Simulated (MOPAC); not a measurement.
# [C11H14]+ (SMILES [CH+]=[C]C1(C=C)CCCC(=C)C1): PM3

What is the electrostatic solvation energy at fixed shape (COSMO, water) of [C11H14]+ at PM3? 

The results are computed with MOPAC 23.2.5.

4 further runs of the same task are left out: 4 set aside as unsound or not needed.

**1. The molecule**

[C11H14]+: 25 atoms, total charge +1, spin state doublet. The shape comes from a force field and isn't a relaxed structure. This is one conformer, not always the lowest.

Some bond lengths: C1–C2 1.202 Å, C2–C3 1.491 Å, C3–C4 1.530 Å, C4–C5 1.341 Å, C3–C6 1.555 Å, C6–C7 1.539 Å, C7–C8 1.523 Å, C8–C9 1.507 Å, C9–C10 1.343 Å, C3–C11 1.554 Å, C9–C11 1.517 Å, C1–H12 1.065 Å, C4–H13 1.091 Å, C5–H14 1.084 Å, C5–H15 1.086 Å, C6–H16 1.099 Å. Some angles: C1–C2–C3 179.8°, C2–C3–C4 105.1°, C2–C3–C6 109.6°, C2–C3–C11 109.9°, C4–C3–C6 113.8°, C4–C3–C11 108.8°, C6–C3–C11 109.4°, C3–C4–C5 128.5°, C3–C6–C7 115.4°, C6–C7–C8 114.4°.

**2. Energy and forces at PM3**

mol.xyz reads:

```xyz
25
C11H14, PM3
C     -1.514700     1.191200     2.201000
C     -1.212900     0.636300     1.178600
C     -0.842300    -0.052200    -0.091300
C     -2.150500    -0.174100    -0.875100
C     -2.871500    -1.276500    -1.128700
C     -0.173000    -1.418400     0.230800
C      1.349600    -1.373400     0.448600
C      1.893800     0.005000     0.799700
C      1.497900     1.021900    -0.239400
C      2.300700     2.047300    -0.566600
C      0.147400     0.829700    -0.903100
H     -1.782900     1.684000     3.106700
H     -2.545800     0.768800    -1.256700
H     -2.587800    -2.260700    -0.773100
H     -3.795900    -1.208600    -1.695400
H     -0.643600    -1.869800     1.115200
H     -0.336800    -2.129800    -0.589000
H      1.842500    -1.722000    -0.469300
H      1.625800    -2.092700     1.228900
H      1.515100     0.314200     1.780600
H      2.985500    -0.054300     0.887300
H      2.011300     2.776600    -1.317300
H      3.266600     2.186300    -0.090200
H      0.321100     0.357000    -1.880400
H     -0.299700     1.814100    -1.101900
```

mol.mop reads:

```
PRECISE 1SCF DOUBLET BONDS UHF CHARGE=1 GRADIENTS PM3 AUX(PRECISION=6) T=10M THREADS=1
C11H14, PM3

C  -1.51470 1  1.19120 1  2.20100 1
C  -1.21290 1  0.63630 1  1.17860 1
C  -0.84230 1 -0.05220 1 -0.09130 1
C  -2.15050 1 -0.17410 1 -0.87510 1
C  -2.87150 1 -1.27650 1 -1.12870 1
C  -0.17300 1 -1.41840 1  0.23080 1
C   1.34960 1 -1.37340 1  0.44860 1
C   1.89380 1  0.00500 1  0.79970 1
C   1.49790 1  1.02190 1 -0.23940 1
C   2.30070 1  2.04730 1 -0.56660 1
C   0.14740 1  0.82970 1 -0.90310 1
H  -1.78290 1  1.68400 1  3.10670 1
H  -2.54580 1  0.76880 1 -1.25670 1
H  -2.58780 1 -2.26070 1 -0.77310 1
H  -3.79590 1 -1.20860 1 -1.69540 1
H  -0.64360 1 -1.86980 1  1.11520 1
H  -0.33680 1 -2.12980 1 -0.58900 1
H   1.84250 1 -1.72200 1 -0.46930 1
H   1.62580 1 -2.09270 1  1.22890 1
H   1.51510 1  0.31420 1  1.78060 1
H   2.98550 1 -0.05430 1  0.88730 1
H   2.01130 1  2.77660 1 -1.31730 1
H   3.26660 1  2.18630 1 -0.09020 1
H   0.32110 1  0.35700 1 -1.88040 1
H  -0.29970 1  1.81410 1 -1.10190 1
```

Started as:

```console
obabel mol.xyz -omop -xk "PRECISE 1SCF DOUBLET BONDS UHF CHARGE=1 GRADIENTS PM3 AUX(PRECISION=6) T=10M THREADS=1" -O mol.mop
mopac mol.mop
```

mol.out:

```text
MOPAC v23.2.5
PM3 CALCULATION RESULTS

 *  PM3        - The PM3 Hamiltonian to be used
 *  DOUBLET    - SPIN STATE DEFINED AS A DOUBLET
 *  UHF        - UNRESTRICTED HARTREE-FOCK CALCULATION
 *
 *
 *
 *                 CHARGE ON SYSTEM = +1
 *
 *
 *
 *  PRECISE    - TIGHTER CRITERIA TO BE USED
 *  1SCF       - DO 1 SCF AND THEN STOP
 *  THREADS=1  - MULTI-THREADING NOT USED
 *  AUX        - OUTPUT AUXILIARY INFORMATION
 *  GRADIENTS  - ALL GRADIENTS TO BE PRINTED
 *  BONDS      - FINAL BOND-ORDER MATRIX TO BE PRINTED
PRECISE 1SCF DOUBLET BONDS UHF CHARGE=1 GRADIENTS PM3 AUX(PRECISION=6) T=10M THREADS=1
 C11H14, PM3

   ATOM   CHEMICAL          X               Y               Z
  NUMBER   SYMBOL      (ANGSTROMS)     (ANGSTROMS)     (ANGSTROMS)

     1       C         -1.51470000  *   1.19120000  *   2.20100000  *
     2       C         -1.21290000  *   0.63630000  *   1.17860000  *
     3       C         -0.84230000  *  -0.05220000  *  -0.09130000  *
     4       C         -2.15050000  *  -0.17410000  *  -0.87510000  *
     5       C         -2.87150000  *  -1.27650000  *  -1.12870000  *
     6       C         -0.17300000  *  -1.41840000  *   0.23080000  *
[... 17 lines of this table left out ...]
    24       H          0.32110000  *   0.35700000  *  -1.88040000  *
    25       H         -0.29970000  *   1.81410000  *  -1.10190000  *

          CARTESIAN COORDINATES

    NO.       ATOM           X           Y           Z

     1         C         -1.5147      1.1912      2.2010
     2         C         -1.2129      0.6363      1.1786
     3         C         -0.8423     -0.0522     -0.0913
     4         C         -2.1505     -0.1741     -0.8751
     5         C         -2.8715     -1.2765     -1.1287
     6         C         -0.1730     -1.4184      0.2308
[... 17 lines of this table left out ...]
    24         H          0.3211      0.3570     -1.8804
    25         H         -0.2997      1.8141     -1.1019

           Empirical Formula: C11 H14  =    25 atoms

      MOLECULAR POINT GROUP   :   C1

 DOUBLET STATE CALCULATION

          UHF CALCULATION, NO. OF ALPHA ELECTRONS =   29
                           NO. OF BETA  ELECTRONS =   28

 -------------------------------------------------------------------------------
 PRECISE 1SCF DOUBLET BONDS UHF CHARGE=1 GRADIENTS PM3 AUX(PRECISION=6) T=10M THREADS=1
 C11H14, PM3

     1SCF WAS SPECIFIED, SO BFGS WAS NOT USED
     SCF FIELD WAS ACHIEVED

                              PM3 CALCULATION

          FINAL HEAT OF FORMATION =        287.59287 KCAL/MOL =    1203.28855 KJ/MOL

          COSMO AREA              =        202.62 SQUARE ANGSTROMS
          COSMO VOLUME            =        217.07 CUBIC ANGSTROMS

          GRADIENT NORM           =        207.42246          =       41.48449 PER ATOM
          IONIZATION POTENTIAL    =         13.493870 EV
          ALPHA SOMO LUMO (EV)    =        -13.496 -6.267
          BETA  SOMO LUMO (EV)    =        -13.494 -8.790
          NO. OF ALPHA ELECTRONS  =         29
          NO. OF BETA  ELECTRONS  =         28
          MOLECULAR WEIGHT        =        146.2316         POINT GROUP:  C1

          MOLECULAR DIMENSIONS (Angstroms)

            Atom       Atom       Distance
            H    23    H    15     7.99881
            H    18    H    12     6.03781
            H    19    H    22     4.99693

          SCF CALCULATIONS        =          1

          WALL-CLOCK TIME         =      0.047 SECONDS
          COMPUTATION TIME        =      0.048 SECONDS

          LARGEST ATOMIC GRADIENTS

          Atom     Label                     Cartesian Gradients           Cartesian Coordinates       |Gradient|
                                           X          Y          Z        X          Y          Z

             9       C                  98.092    114.791    -37.234    1.49790    1.02190   -0.23940    155.517
            10       C                 -58.041    -76.083     24.073    2.30070    2.04730   -0.56660     98.675
            11       C                 -26.021     -0.628    -37.352    0.14740    0.82970   -0.90310     45.526
             8       C                   9.946     -8.323     43.207    1.89380    0.00500    0.79970     45.112
             5       C                 -20.985    -21.288    -11.642   -2.87150   -1.27650   -1.12870     32.079
             1       C                  -6.305     13.954     24.713   -1.51470    1.19120    2.20100     29.073
             3       C                  14.818      0.659    -22.080   -0.84230   -0.05220   -0.09130     26.599
             7       C                  18.350    -11.776      3.085    1.34960   -1.37340    0.44860     22.021
             4       C                  -4.104     17.089      4.280   -2.15050   -0.17410   -0.87510     18.089
             6       C                  -9.175    -14.210     -0.620   -0.17300   -1.41840    0.23080     16.925

       FINAL  POINT  AND  DERIVATIVES

   PARAMETER     ATOM    TYPE            VALUE        GRADIENT
      1          1  C    CARTESIAN X    -1.514700     -6.304656  KCAL/ANGSTROM
      2          1  C    CARTESIAN Y     1.191200     13.954107  KCAL/ANGSTROM
      3          1  C    CARTESIAN Z     2.201000     24.713391  KCAL/ANGSTROM
      4          2  C    CARTESIAN X    -1.212900    -11.238295  KCAL/ANGSTROM
      5          2  C    CARTESIAN Y     0.636300      0.432201  KCAL/ANGSTROM
      6          2  C    CARTESIAN Z     1.178600      7.003035  KCAL/ANGSTROM
      7          3  C    CARTESIAN X    -0.842300     14.817718  KCAL/ANGSTROM
      8          3  C    CARTESIAN Y    -0.052200      0.659037  KCAL/ANGSTROM
      9          3  C    CARTESIAN Z    -0.091300    -22.080024  KCAL/ANGSTROM
     10          4  C    CARTESIAN X    -2.150500     -4.103585  KCAL/ANGSTROM
     11          4  C    CARTESIAN Y    -0.174100     17.089077  KCAL/ANGSTROM
     12          4  C    CARTESIAN Z    -0.875100      4.280177  KCAL/ANGSTROM
     13          5  C    CARTESIAN X    -2.871500    -20.985295  KCAL/ANGSTROM
     14          5  C    CARTESIAN Y    -1.276500    -21.287643  KCAL/ANGSTROM
     15          5  C    CARTESIAN Z    -1.128700    -11.642397  KCAL/ANGSTROM
     16          6  C    CARTESIAN X    -0.173000     -9.174700  KCAL/ANGSTROM
     17          6  C    CARTESIAN Y    -1.418400    -14.209548  KCAL/ANGSTROM
     18          6  C    CARTESIAN Z     0.230800     -0.619559  KCAL/ANGSTROM
     19          7  C    CARTESIAN X     1.349600     18.350125  KCAL/ANGSTROM
     20          7  C    CARTESIAN Y    -1.373400    -11.776012  KCAL/ANGSTROM
     21          7  C    CARTESIAN Z     0.448600      3.084746  KCAL/ANGSTROM
     22          8  C    CARTESIAN X     1.893800      9.946033  KCAL/ANGSTROM
     23          8  C    CARTESIAN Y     0.005000     -8.323375  KCAL/ANGSTROM
     24          8  C    CARTESIAN Z     0.799700     43.207279  KCAL/ANGSTROM
     25          9  C    CARTESIAN X     1.497900     98.091981  KCAL/ANGSTROM
     26          9  C    CARTESIAN Y     1.021900    114.791081  KCAL/ANGSTROM
     27          9  C    CARTESIAN Z    -0.239400    -37.234070  KCAL/ANGSTROM
     28         10  C    CARTESIAN X     2.300700    -58.040661  KCAL/ANGSTROM
     29         10  C    CARTESIAN Y     2.047300    -76.082788  KCAL/ANGSTROM
     30         10  C    CARTESIAN Z    -0.566600     24.073285  KCAL/ANGSTROM
     31         11  C    CARTESIAN X     0.147400    -26.020635  KCAL/ANGSTROM
     32         11  C    CARTESIAN Y     0.829700     -0.627717  KCAL/ANGSTROM
     33         11  C    CARTESIAN Z    -0.903100    -37.351867  KCAL/ANGSTROM
     34         12  H    CARTESIAN X    -1.782900      1.461626  KCAL/ANGSTROM
     35         12  H    CARTESIAN Y     1.684000     -0.409531  KCAL/ANGSTROM
     36         12  H    CARTESIAN Z     3.106700     -1.556344  KCAL/ANGSTROM
     37         13  H    CARTESIAN X    -2.545800     -1.645637  KCAL/ANGSTROM
     38         13  H    CARTESIAN Y     0.768800     -7.209953  KCAL/ANGSTROM
     39         13  H    CARTESIAN Z    -1.256700     -0.638622  KCAL/ANGSTROM
     40         14  H    CARTESIAN X    -2.587800      1.533373  KCAL/ANGSTROM
     41         14  H    CARTESIAN Y    -2.260700      2.937446  KCAL/ANGSTROM
     42         14  H    CARTESIAN Z    -0.773100      1.214831  KCAL/ANGSTROM
     43         15  H    CARTESIAN X    -3.795900      0.370223  KCAL/ANGSTROM
     44         15  H    CARTESIAN Y    -1.208600      3.300488  KCAL/ANGSTROM
     45         15  H    CARTESIAN Z    -1.695400     -0.339911  KCAL/ANGSTROM
     46         16  H    CARTESIAN X    -0.643600      5.698194  KCAL/ANGSTROM
     47         16  H    CARTESIAN Y    -1.869800      0.291087  KCAL/ANGSTROM
     48         16  H    CARTESIAN Z     1.115200     -5.145742  KCAL/ANGSTROM
     49         17  H    CARTESIAN X    -0.336800      6.015574  KCAL/ANGSTROM
     50         17  H    CARTESIAN Y    -2.129800      3.651723  KCAL/ANGSTROM
     51         17  H    CARTESIAN Z    -0.589000      7.187289  KCAL/ANGSTROM
     52         18  H    CARTESIAN X     1.842500     -5.295445  KCAL/ANGSTROM
     53         18  H    CARTESIAN Y    -1.722000      2.565728  KCAL/ANGSTROM
     54         18  H    CARTESIAN Z    -0.469300      6.192978  KCAL/ANGSTROM
     55         19  H    CARTESIAN X     1.625800     -2.738571  KCAL/ANGSTROM
     56         19  H    CARTESIAN Y    -2.092700      4.418636  KCAL/ANGSTROM
     57         19  H    CARTESIAN Z     1.228900     -6.878461  KCAL/ANGSTROM
     58         20  H    CARTESIAN X     1.515100      6.636000  KCAL/ANGSTROM
     59         20  H    CARTESIAN Y     0.314200     -8.063045  KCAL/ANGSTROM
     60         20  H    CARTESIAN Z     1.780600    -12.026770  KCAL/ANGSTROM
     61         21  H    CARTESIAN X     2.985500    -11.566166  KCAL/ANGSTROM
     62         21  H    CARTESIAN Y    -0.054300     -2.533193  KCAL/ANGSTROM
     63         21  H    CARTESIAN Z     0.887300     -3.972589  KCAL/ANGSTROM
     64         22  H    CARTESIAN X     2.011300     -1.973165  KCAL/ANGSTROM
     65         22  H    CARTESIAN Y     2.776600     -4.850212  KCAL/ANGSTROM
     66         22  H    CARTESIAN Z    -1.317300      3.837239  KCAL/ANGSTROM
     67         23  H    CARTESIAN X     3.266600     -5.091428  KCAL/ANGSTROM
     68         23  H    CARTESIAN Y     2.186300     -3.914251  KCAL/ANGSTROM
     69         23  H    CARTESIAN Z    -0.090200     -0.876349  KCAL/ANGSTROM
     70         24  H    CARTESIAN X     0.321100     -2.655073  KCAL/ANGSTROM
     71         24  H    CARTESIAN Y     0.357000      3.752175  KCAL/ANGSTROM
     72         24  H    CARTESIAN Z    -1.880400     11.145387  KCAL/ANGSTROM
     73         25  H    CARTESIAN X    -0.299700      3.912465  KCAL/ANGSTROM
     74         25  H    CARTESIAN Y     1.814100     -8.555518  KCAL/ANGSTROM
     75         25  H    CARTESIAN Z    -1.101900      4.423072  KCAL/ANGSTROM

   ATOM   CHEMICAL          X               Y               Z
  NUMBER   SYMBOL      (ANGSTROMS)     (ANGSTROMS)     (ANGSTROMS)

     1       C         -1.51470000  *   1.19120000  *   2.20100000  *
     2       C         -1.21290000  *   0.63630000  *   1.17860000  *
     3       C         -0.84230000  *  -0.05220000  *  -0.09130000  *
     4       C         -2.15050000  *  -0.17410000  *  -0.87510000  *
     5       C         -2.87150000  *  -1.27650000  *  -1.12870000  *
     6       C         -0.17300000  *  -1.41840000  *   0.23080000  *
[... 17 lines of this table left out ...]
    24       H          0.32110000  *   0.35700000  *  -1.88040000  *
    25       H         -0.29970000  *   1.81410000  *  -1.10190000  *

                             CARTESIAN COORDINATES

   1    C       -1.514700000     1.191200000     2.201000000
   2    C       -1.212900000     0.636300000     1.178600000
   3    C       -0.842300000    -0.052200000    -0.091300000
   4    C       -2.150500000    -0.174100000    -0.875100000
   5    C       -2.871500000    -1.276500000    -1.128700000
   6    C       -0.173000000    -1.418400000     0.230800000
[... 17 lines of this table left out ...]
  24    H        0.321100000     0.357000000    -1.880400000
  25    H       -0.299700000     1.814100000    -1.101900000

           Empirical Formula: C11 H14  =    25 atoms

      MOLECULAR POINT GROUP   :   C1

          ALPHA EIGENVALUES
 -46.37439 -39.66449 -37.13993 -34.11668 -32.89160 -30.96772 -27.73030 -26.00800
 -23.53890 -23.08441 -22.10461 -21.53230 -21.12599 -20.88293 -19.74608 -19.62895
 -19.19027 -18.72994 -18.43109 -18.01045 -17.75141 -17.34727 -16.56441 -16.44745
 -15.64550 -15.35753 -14.64999 -14.53613 -13.49615  -6.26669  -3.45516  -2.50171
  -2.30669  -2.21412  -1.76727  -1.55971  -1.44782  -1.29661  -1.12317  -1.04872
  -0.90302  -0.86613  -0.78108  -0.50586  -0.44216  -0.33064   0.05003   0.20142
   0.38633   0.62859   0.65332   0.86945   0.98046   1.14239   1.17042   2.37392
   2.53797   3.16215

           BETA EIGENVALUES
 -46.16883 -39.29292 -36.90066 -34.09945 -32.76854 -30.60983 -27.67371 -25.84622
 -23.26417 -23.02577 -21.93614 -21.38851 -21.00291 -20.73033 -19.61733 -19.37583
 -19.06993 -18.61918 -18.26063 -17.89780 -17.60848 -16.97013 -16.47650 -15.64183
 -15.35800 -14.64060 -14.53596 -13.49387  -8.78995  -4.63945  -3.07525  -2.43850
  -2.17522  -1.98021  -1.75078  -1.55431  -1.27122  -1.20991  -1.04972  -0.98903
  -0.81658  -0.76862  -0.68536  -0.43371  -0.39241  -0.29281   0.06599   0.21068
   0.39342   0.63562   0.65879   0.87181   0.98460   1.14460   1.17225   2.37421
   2.53820   3.16415

              NET ATOMIC CHARGES AND DIPOLE CONTRIBUTIONS

  ATOM NO.   TYPE          CHARGE      No. of ELECS.   s-Pop       p-Pop
    1          C          -0.079072        4.0791     1.21749     2.86158
    2          C          -0.276630        4.2766     1.22768     3.04895
    3          C           0.190587        3.8094     1.14311     2.66631
    4          C          -0.202960        4.2030     1.20435     2.99861
    5          C          -0.074988        4.0750     1.18571     2.88928
    6          C          -0.123139        4.1231     1.17081     2.95233
[... 17 lines of this table left out ...]
   24          H           0.140025        0.8600     0.85997
   25          H           0.116814        0.8832     0.88319
 DIPOLE           X         Y         Z       TOTAL
 POINT-CHG.     6.596     3.622    -1.421     7.658
 HYBRID         0.245     0.382     0.087     0.463
 SUM            6.841     4.005    -1.333     8.038

          ATOMIC ORBITAL ELECTRON POPULATIONS

     Atom    s        px        py        pz
    1  C   1.21749   0.95389   0.95431   0.95338
    2  C   1.22768   1.04362   1.02666   0.97867
    3  C   1.14311   0.90759   0.90147   0.85724
    4  C   1.20435   0.96362   1.00864   1.02635
    5  C   1.18571   0.97187   0.96591   0.95149
    6  C   1.17081   0.93197   0.96200   1.05836
    7  C   1.16275   0.97052   0.92051   1.04220
    8  C   1.16411   1.03045   0.96055   0.96589
    9  C   1.24613   0.91985   0.85387   0.79260
   10  C   1.20970   0.94216   0.86373   0.85688
   11  C   1.17506   0.90899   1.04110   0.99745
   12  H   0.78875
   13  H   0.89057
   14  H   0.91098
   15  H   0.89849
   16  H   0.90862
   17  H   0.91820
   18  H   0.93390
   19  H   0.90697
   20  H   0.85124
   21  H   0.89593
   22  H   0.88172
   23  H   0.88076
   24  H   0.85997
   25  H   0.88319

                    (SZ)    =    0.500000
                    (S**2)  =    0.758866

          ATOMIC ORBITAL SPIN POPULATIONS

    Atom   Total    s     px     py     pz
         Atomic
    1  C  0.0031  0.000  0.002  0.001  0.000
    2  C  0.0027  0.001  0.001 -0.000  0.001
    3  C  0.0055  0.001  0.003 -0.000  0.001
    4  C -0.0009 -0.000 -0.000 -0.000 -0.000
    5  C  0.0009  0.000  0.000  0.000  0.001
    6  C -0.0003 -0.000  0.000 -0.000 -0.000
[... 17 lines of this table left out ...]
   24  H  0.0432  0.043
   25  H  0.0199  0.020

          BONDING CONTRIBUTION OF EACH ALPHA M.O.

  0.8659  0.8665  0.8996  0.8865  0.9115  0.9128  0.9495  0.9443  0.9760  0.9733
  1.0129  1.0054  1.0225  1.0216  1.0446  1.0253  1.0241  1.0419  1.0232  1.0392
  1.0252  0.9940  1.0059  0.9846  1.0183  1.0242  1.0019  1.0115  0.9973 -0.9870
 -1.0597 -0.9764 -0.9928 -0.9797 -0.9905 -0.9994 -0.9619 -1.0402 -0.9948 -1.0202
 -0.9885 -0.9579 -0.9977 -0.9683 -0.9933 -0.9739 -0.9829 -1.0144 -0.9841 -0.9594
 -0.9532 -0.9775 -0.9695 -0.9847 -0.9833 -0.9624 -0.9453 -0.9108

          BONDING CONTRIBUTION OF EACH BETA  M.O.

  0.8768  0.8752  0.9069  0.8868  0.9186  0.9279  0.9558  0.9526  0.9794  0.9768
  1.0289  1.0194  1.0296  1.0663  1.0531  1.0675  1.0419  1.0551  1.0451  1.0526
  1.0417  1.0679  1.0352  1.0240  1.0302  1.0065  1.0165  0.9979 -0.3406 -0.2147
 -1.0685 -0.9865 -0.9828 -1.0068 -0.9922 -0.9972 -1.0124 -0.9921 -0.9974 -0.9681
 -0.9417 -0.9485 -0.9717 -0.9703 -0.9675 -0.9701 -0.9756 -1.0121 -0.9829 -0.9585
 -0.9492 -0.9766 -0.9678 -0.9845 -0.9821 -0.9624 -0.9452 -0.9103

            (VALENCIES)   BOND ORDERS

     1  C     (3.918)     2  C 2.936    12  H 0.948     3  C 0.019    11  C 0.014     6  C 0.013     4  C 0.012

     2  C     (3.935)     1  C 2.936     3  C 0.977    12  H 0.015     5  C 0.011

     3  C     (3.926)     2  C 0.977     4  C 0.972     6  C 0.969    11  C 0.955     1  C 0.019

[... 42 lines of this table left out ...]

    25  H     (0.986)    11  C 0.948     9  C 0.019

 *                    *
 * JOB ENDED NORMALLY *
 *                    *

 TOTAL JOB TIME:             0.06 SECONDS

 == MOPAC DONE ==
```

It took 0.08 s on 1 thread of Arm Neoverse N1, shared host.

[end of part 1 of 2]
